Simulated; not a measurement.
**PdTe (TePd-type): how the settings move a single-point run**

Aim: see which settings change the result for PdTe (TePd-type), by how much, and at what cost.

Computed with an electronic-structure code (reference: DFT PBE, scalar-relativistic, plane waves, PAW, unless a step's input says otherwise).

9 further runs of the same task are left out: 7 for a known fault of the program, 2 set aside as unsound or not needed. Runs told in other sessions of the task aren't counted.

## 1. Starting point

It takes space group P6_3/mmc (No. 194, hexagonal). The conventional cell has a = 4.152 Å, b = 4.152 Å, c = 5.672 Å, α = 90.00°, β = 90.00°, γ = 120.00°. Te (site symmetry -6m2) has 6 Pd at 2.79 Å in its first shell of neighbours. Pd (site symmetry -3m) has 6 Te at 2.79 Å and 2 Pd at 2.84 Å in its first shell of neighbours.

Structure file:

```cif
data_structure
_symmetry_space_group_name_H-M 'P 1'
_symmetry_Int_Tables_number 1
_cell_length_a 4.1521
_cell_length_b 4.1521
_cell_length_c 5.6719
_cell_angle_alpha 90.000
_cell_angle_beta 90.000
_cell_angle_gamma 120.000
_cell_volume 84.68
loop_
_atom_site_label
_atom_site_type_symbol
_atom_site_fract_x
_atom_site_fract_y
_atom_site_fract_z
_atom_site_occupancy
Te1 Te 0.33333 0.66667 0.25000 1
Te2 Te 0.66667 0.33333 0.75000 1
Pd1 Pd 0.00000 0.00000 0.00000 1
Pd2 Pd 0.00000 0.00000 0.50000 1
```

## 2. Baseline

File input.yaml:

```yaml
crystal:
  lattice:
    - [4.1520974273, 0.0, 0.0]
    - [-2.0760487137, 3.595821851, 0.0]
    - [0.0, 0.0, 5.6718988984]
  atoms:
    - { symbol: Te, position: [0.3333333333, 0.6666666667, 0.25] }
    - { symbol: Te, position: [0.6666666667, 0.3333333333, 0.75] }
    - { symbol: Pd, position: [0.0, 0.0, 0.0], spin: 2.0 }
    - { symbol: Pd, position: [0.0, 0.0, 0.5], spin: 2.0 }
basis:
  ecutwfc: 420
  ecutrho_ratio: 4
kpoints:
  mp_grid: { grid: [6, 6, 4] }
hamiltonian:
  xc: pbe
scf:
  occupations: { method: gaussian, width: 0.05 }
output:
  forces: true
  stress: true
  eigenvalues: true
  populations: true
magnetization:
  spin_polarized: true
```

Command:

```
dft run input.yaml --threads 4 --pin off --max-ram 8192MiB --backend cpu --events-out ev --progress --plain --runs-dir out
```

## 3. Variant: ecutwfc 450 eV, lower_state_search light, accuracy low

File input.yaml:

```yaml
crystal:
  lattice:
    - [4.162798438077, 2.894187409733e-11, 0.0]
    - [-2.081399219064, 3.605089198194, 0.0]
    - [0.0, 0.0, 5.642775682369]
  atoms:
    - { symbol: Te, position: [0.3333333333333, 0.6666666666667, 0.25] }
    - { symbol: Te, position: [0.6666666666667, 0.3333333333333, 0.75] }
    - { symbol: Pd, position: [-2.35027353224e-34, -2.108933498429e-34, 0.0], spin: 2.0 }
    - { symbol: Pd, position: [-2.27233210847e-34, -2.153567011624e-34, 0.5], spin: 2.0 }
basis:
  ecutwfc: "450 eV"
  ecutrho_ratio: 4
kpoints:
  mp_grid: { grid: [6, 6, 4] }
hamiltonian:
  xc: pbe
scf:
  occupations: { method: gaussian, width: 0.05 }
  lower_state_search: light
output:
  forces: true
  stress: true
magnetization:
  spin_polarized: true
accuracy: low
```

## 4. Changed: pseudopotentials.kind paw, pseudopotentials.source jth, hubbard.sites [{species: Pd, l: d, u_eff: 2.0}], hubbard.double_counting fll

File input.yaml:

```yaml
crystal:
  lattice:
    - [4.162798438077, 2.894187409733e-11, 0.0]
    - [-2.081399219064, 3.605089198194, 0.0]
    - [0.0, 0.0, 5.642775682369]
  atoms:
    - { symbol: Te, position: [0.3333333333333, 0.6666666666667, 0.25] }
    - { symbol: Te, position: [0.6666666666667, 0.3333333333333, 0.75] }
    - { symbol: Pd, position: [-2.35027353224e-34, -2.108933498429e-34, 0.0], spin: 2.0 }
    - { symbol: Pd, position: [-2.27233210847e-34, -2.153567011624e-34, 0.5], spin: 2.0 }
basis:
  ecutwfc: 420
  ecutrho_ratio: 4
kpoints:
  mp_grid: { grid: [6, 6, 4] }
hamiltonian:
  xc: pbe
  pseudopotentials: { kind: paw, source: jth }
  hubbard: { sites: [{ species: Pd, l: d, u_eff: 2.0 }], double_counting: fll }
scf:
  occupations: { method: gaussian, width: 0.05 }
output:
  forces: true
  stress: true
magnetization:
  spin_polarized: true
```

## 5. Changed: symmetry.detect false

File input.yaml:

```yaml
crystal:
  lattice:
    - [4.162798438077, 2.894187409733e-11, 0.0]
    - [-2.081399219064, 3.605089198194, 0.0]
    - [0.0, 0.0, 5.642775682369]
  atoms:
    - { symbol: Te, position: [0.3333333333333, 0.6666666666667, 0.25] }
    - { symbol: Te, position: [0.6666666666667, 0.3333333333333, 0.75] }
    - { symbol: Pd, position: [-2.35027353224e-34, -2.108933498429e-34, 0.0], spin: 2.0 }
    - { symbol: Pd, position: [-2.27233210847e-34, -2.153567011624e-34, 0.5], spin: 2.0 }
  symmetry: { detect: false }
basis:
  ecutwfc: 420
  ecutrho_ratio: 4
kpoints:
  mp_grid: { grid: [6, 6, 4] }
hamiltonian:
  xc: pbe
scf:
  occupations: { method: gaussian, width: 0.05 }
output:
  forces: true
  stress: true
  write_density: true
  write_potential: true
  elf: true
  volumetric_format: npy
magnetization:
  spin_polarized: true
```

What does the calculation give? Wanted: for each run, ending; energy change; pressure; gap; force.

As calculated:

| run | ending | energy change | pressure (GPa) | gap (eV) | force (eV/Å) | cycles | time |
| --- | --- | --- | --- | --- | --- | --- | --- |
| reference | converged | 0 | 4.4 | 0.00 | 0.00 | 15 | 4.7 s |
| 1: ecutwfc 450 eV, lower_state_search light, accuracy low | converged | -0.9 meV/atom (other cell) | 4.4 | 0.00 | 0.00 | 15 | 4.7 s |
| 2: pseudopotentials.kind paw, pseudopotentials.source jth, hubbard.sites [{species: Pd, l: d, u_eff: 2.0}], hubbard.double_counting fll | converged | not comparable | 5.6 | 0.00 | 0.00 | 16 | 13 s |
| 3: symmetry.detect false | converged | -0.1 meV/atom (other cell) | 4.4 | 0.00 | 0.00 | 16 | 34 s |

Times don't compare one to one where runs were asked for different outputs or read a saved state (see the inputs); cycles may leave out searches for a lower state.

Residual by cycle in the longest SCF loop of each run; runs are numbered as in the table. The quantity is the density residual dr2, in eV.

| cycle | reference | run 1 | run 2 | run 3 |
| --- | --- | --- | --- | --- |
| 1 | 19.2 | 19.2 | 0.538 | 19.2 |
| 2 | 2.73 | 2.71 | 0.367 | 2.71 |
| 4 | 0.0278 | 0.0314 | 0.00562 | 0.0314 |
| 5 | 0.00529 | 0.00529 | 0.00804 | 0.00525 |
| 6 | 0.00423 | 0.00395 | 5.3e-4 | 0.00397 |
| 8 | 8.9e-5 | 1.2e-4 | 1.9e-4 | 1.2e-4 |
| 9 | 4.1e-5 | 4.2e-5 | 1.3e-4 | 4.2e-5 |
| 11 | 1.2e-5 | 5.4e-6 | 5.0e-4 | 4.3e-6 |
| 12 | 4.2e-6 | 5.4e-6 | 7.5e-7 | 5.4e-6 |
| 13 | 6.8e-8 | 9.4e-8 | 8.3e-7 | 1.1e-7 |
| 15 | 9.4e-11 | 1.7e-10 | 1.2e-8 | 2.4e-8 |
| 16 | - | - | 1.0e-9 | 3.2e-9 |

**Reading.** Run 2 ran under the cutoff that the potentials recommend, as the log warns, so basis error is mixed into its values, and swamps them where the cutoff is far short. A changed U is a change of model: its shifts are not errors of convergence.

Run times: 4 timed runs behind this (inputs of 4 atoms) needed 4.7 to 34 s of wall time each, on 4 threads of Arm Neoverse V1. Of these: PBE single point, 4.7 s. The hosts were shared, and the program was a development build.
